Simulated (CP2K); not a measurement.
# C3H10Si (trimethylsilane): AM1

What is the vertical ionisation energy of C3H10Si (trimethylsilane) at AM1? 

The calculation is run with CP2K 2026.2.

3 further runs of the same task are left out: 2 that didn't finish, 1 set aside as unsound or not needed.

**1. The molecule**

C3H10Si has 14 atoms, charge 0, and is taken as a singlet. As SMILES, `C[SiH](C)C`. The coordinates come from a PBE0-D4/def2-TZVP relaxation.

Bond lengths: C1–Si2 1.874 Å, Si2–C3 1.874 Å, Si2–C4 1.874 Å, C1–H5 1.093 Å, C1–H6 1.093 Å, C1–H7 1.094 Å, Si2–H8 1.494 Å, C3–H9 1.094 Å, C3–H10 1.093 Å, C3–H11 1.093 Å, C4–H12 1.093 Å, C4–H13 1.094 Å, C4–H14 1.093 Å. Some angles: C1–Si2–C3 110.3°, C1–Si2–C4 110.3°, C3–Si2–C4 110.3°, C1–Si2–H8 108.6°, C3–Si2–H8 108.6°, C4–Si2–H8 108.6°, Si2–C1–H5 111.2°, Si2–C1–H6 111.1°, Si2–C1–H7 110.9°, Si2–C3–H9 110.9°.

**2. The energy at AM1**

Contents of qs.inp:

```
&global
   project qs
   run_type ENERGY
   print_level MEDIUM
&end

&force_eval
   method QUICKSTEP
   &dft
      charge 0
      multiplicity 1
      # Quickstep
      &qs
         method AM1
         eps_default 1.0E-10
         &se
            &coulomb
               cutoff [angstrom] 50
               rc_range [angstrom] 0
            &end
            &exchange
               cutoff [angstrom] 50
               rc_range [angstrom] 0
            &end
         &end
      &end
      # cluster boundary conditions
      &poisson
         periodic NONE
         poisson_solver ANALYTIC
      &end
      &scf
         scf_guess ATOMIC
         eps_scf 1.0E-06
         max_scf 100
         added_mos 8
         &diagonalization
            algorithm STANDARD
         &end
         &mixing
            method DIRECT_P_MIXING
            alpha 0.4
         &end
      &end
      # extra output
      &print
         &moments
            periodic F
            reference COM
            max_moment 1
         &end
         &mo ON
            energies T
            occupation_numbers T
            ndigits 6
            &each
               qs_scf 0
            &end
            add_last NUMERIC
         &end
         &hirshfeld OFF
         &end
      &end
   &end
   &subsys
      # vacuum box
      &cell
         abc [angstrom] 15.9 16.5 15.7
         periodic NONE
      &end
      &coord
         UNIT bohr
         C     -1.8080900     2.0458175    -1.9622916
         Si    -0.6402392    -0.0275900     0.6593254
         C      2.3421266     1.2927616     2.0367468
         C     -0.0969430    -3.3196819    -0.5245880
         H     -3.5679919     1.3175171    -2.7607009
         H     -2.1654372     3.9659682    -1.2908719
         H     -0.4187633     2.1567444    -3.4882455
         H     -2.6068772    -0.1120608     2.6841670
         H      3.8342543     1.3861141     0.6100036
         H      3.0269633     0.1199976     3.5927473
         H      2.0443057     3.2013850     2.7671260
         H     -1.8307667    -4.1271619    -1.3035331
         H      1.3358474    -3.3397130    -2.0138811
         H      0.5516111    -4.5600981     0.9939959
      &end
      &topology
         &center_coordinates
         &end
      &end
   &end
&end
```

Started as:

```console
OMP_NUM_THREADS=1 cp2k.psmp -i qs.inp > qs.out 2>&1
```

Standard output, cut to the lines that bear on the results:

```text
CP2K| version string:                                       CP2K version 2026.2
[...]
 GLOBAL| Method name                                                        CP2K
[...]
 GLOBAL| Run type                                                         ENERGY
[...]
                             - Atoms:                                         14
[...]
                             - Spherical basis functions:                     26
[...]
 Number of electrons:                                                         26
[...]
     1 P_Mix/Diag. 0.40E+00    0.0     0.81263841       -14.9166531631 -1.49E+01
[...]
    16 DIIS/Diag.  0.81E-07    0.0     0.00000041       -22.2919240321 -6.34E-12
  *** SCF run converged in    16 steps ***
  Core-core repulsion energy [eV]:                           1636.05253484354307
  Core Hamiltonian energy [eV]:                              -908.15067981576476
  Two-electron integral energy [eV]:                        -2668.99191353094920
  Electronic energy [eV]:                                   -2242.64663658123936
  Total energy [eV]:                                         -606.59410173769641
  Atomic reference energy [eV]:                               604.93866624584882
  Heat of formation [kcal/mol]:                               -38.17525236699252
[...]
 SE_DIPOLE| Moment [Debye]         -0.19376598      -0.00802673       0.19912442
 SE_DIPOLE| Derivative [a.u.]       0.00000000       0.00000000       0.00000000
 ENERGY| Total FORCE_EVAL ( QS ) energy [hartree]            -22.291924032064394
[...]
```

It took 0.26 s on 1 thread of Arm Neoverse V1, shared host.

**3. The doublet cation at the same level**

Contents of run.inp:

```
&GLOBAL
   PROJECT_NAME run
   RUN_TYPE ENERGY
   PRINT_LEVEL MEDIUM
&END

&FORCE_EVAL
   METHOD QS
   &DFT
      CHARGE 1
      MULTIPLICITY 2
      LSD T
      &QS
         METHOD AM1
         EPS_DEFAULT 1.0E-10
         &SE
            &COULOMB
               CUTOFF [angstrom] 50
               RC_RANGE [angstrom] 0
            &END
            &EXCHANGE
               CUTOFF [angstrom] 50
               RC_RANGE [angstrom] 0
            &END
         &END
      &END
      ! isolated system
      &POISSON
         PERIODIC NONE
         POISSON_SOLVER ANALYTIC
      &END
      ! self-consistent field
      &SCF
         SCF_GUESS ATOMIC
         EPS_SCF 1.0E-06
         MAX_SCF 100
         ADDED_MOS 8
         &DIAGONALIZATION
            ALGORITHM STANDARD
         &END
         &MIXING
            METHOD DIRECT_P_MIXING
            ALPHA 0.4
         &END
      &END
      &PRINT
         &MOMENTS
            PERIODIC F
            REFERENCE COM
            MAX_MOMENT 1
         &END
         &MO ON
            ENERGIES T
            OCCUPATION_NUMBERS T
            NDIGITS 6
            &EACH
               QS_SCF 0
            &END
            ADD_LAST NUMERIC
         &END
         &HIRSHFELD OFF
         &END
      &END
   &END
   &SUBSYS
      ! vacuum box
      &CELL
         ABC 15.9 16.5 15.7
         PERIODIC NONE
      &END
      &COORD
         UNIT bohr
         C     -1.8080900     2.0458175    -1.9622916
         Si    -0.6402392    -0.0275900     0.6593254
         C      2.3421266     1.2927616     2.0367468
         C     -0.0969430    -3.3196819    -0.5245880
         H     -3.5679919     1.3175171    -2.7607009
         H     -2.1654372     3.9659682    -1.2908719
         H     -0.4187633     2.1567444    -3.4882455
         H     -2.6068772    -0.1120608     2.6841670
         H      3.8342543     1.3861141     0.6100036
         H      3.0269633     0.1199976     3.5927473
         H      2.0443057     3.2013850     2.7671260
         H     -1.8307667    -4.1271619    -1.3035331
         H      1.3358474    -3.3397130    -2.0138811
         H      0.5516111    -4.5600981     0.9939959
      &END
      &TOPOLOGY
         &CENTER_COORDINATES
         &END
      &END
   &END
&END
```

Started as:

```console
OMP_NUM_THREADS=1 cp2k.psmp run.inp > run.out
```

Standard output, cut to the lines that bear on the results:

```text
CP2K| version string:                                       CP2K version 2026.2
[...]
 GLOBAL| Method name                                                        CP2K
[...]
 GLOBAL| Run type                                                         ENERGY
[...]
                             - Atoms:                                         14
[...]
                             - Spherical basis functions:                     26
[...]
 Number of electrons:                                                         13
[...]
     1 P_Mix/Diag. 0.40E+00    0.0     0.40350878       -14.5634179264 -1.46E+01
[...]
    19 DIIS/Diag.  0.31E-06    0.0     0.00000052       -21.8983362696 -8.70E-12
  *** SCF run converged in    19 steps ***
  Core-core repulsion energy [eV]:                           1636.05253484354307
  Core Hamiltonian energy [eV]:                              -894.59195523499034
  Two-electron integral energy [eV]:                        -2674.68922731941166
  Electronic energy [eV]:                                   -2231.93656889469639
  Total energy [eV]:                                         -595.88403405115321
  Atomic reference energy [eV]:                               604.93866624584882
  Heat of formation [kcal/mol]:                               208.80479536959487
[...]
 SE_DIPOLE| Moment [Debye]          1.18465651       0.05091527      -1.21871635
 SE_DIPOLE| Derivative [a.u.]       0.00000000       0.00000000       0.00000000
 ENERGY| Total FORCE_EVAL ( QS ) energy [hartree]            -21.898336269567608
[...]
```

Run time: 0.28 s. Hardware: 1 thread of Arm Neoverse V1, shared host.

**4. Outcome**

Level: AM1.

| quantity | value |
| --- | --- |
| singlet C3H10Si: total energy | -22.29192 Eh |
| singlet C3H10Si: dipole moment | 0.28 D |
| singlet C3H10Si: HOMO energy | -11.06 eV |
| singlet C3H10Si: LUMO energy | 1.74 eV |
| singlet C3H10Si: HOMO–LUMO gap | 12.80 eV |
| singlet C3H10Si: heat of formation | -38.2 kcal/mol |
| doublet cation: total energy | -21.89834 Eh |
| doublet cation: HOMO energy (highest over α and β) | -16.37 eV |
| doublet cation: LUMO energy (lowest over α and β) | -10.35 eV |
| doublet cation: heat of formation | 208.8 kcal/mol |
| vertical ionisation energy (to the doublet cation) | 10.710 eV |

What this shows: Removing an electron at fixed nuclei costs 10.71 eV (1033 kJ/mol).
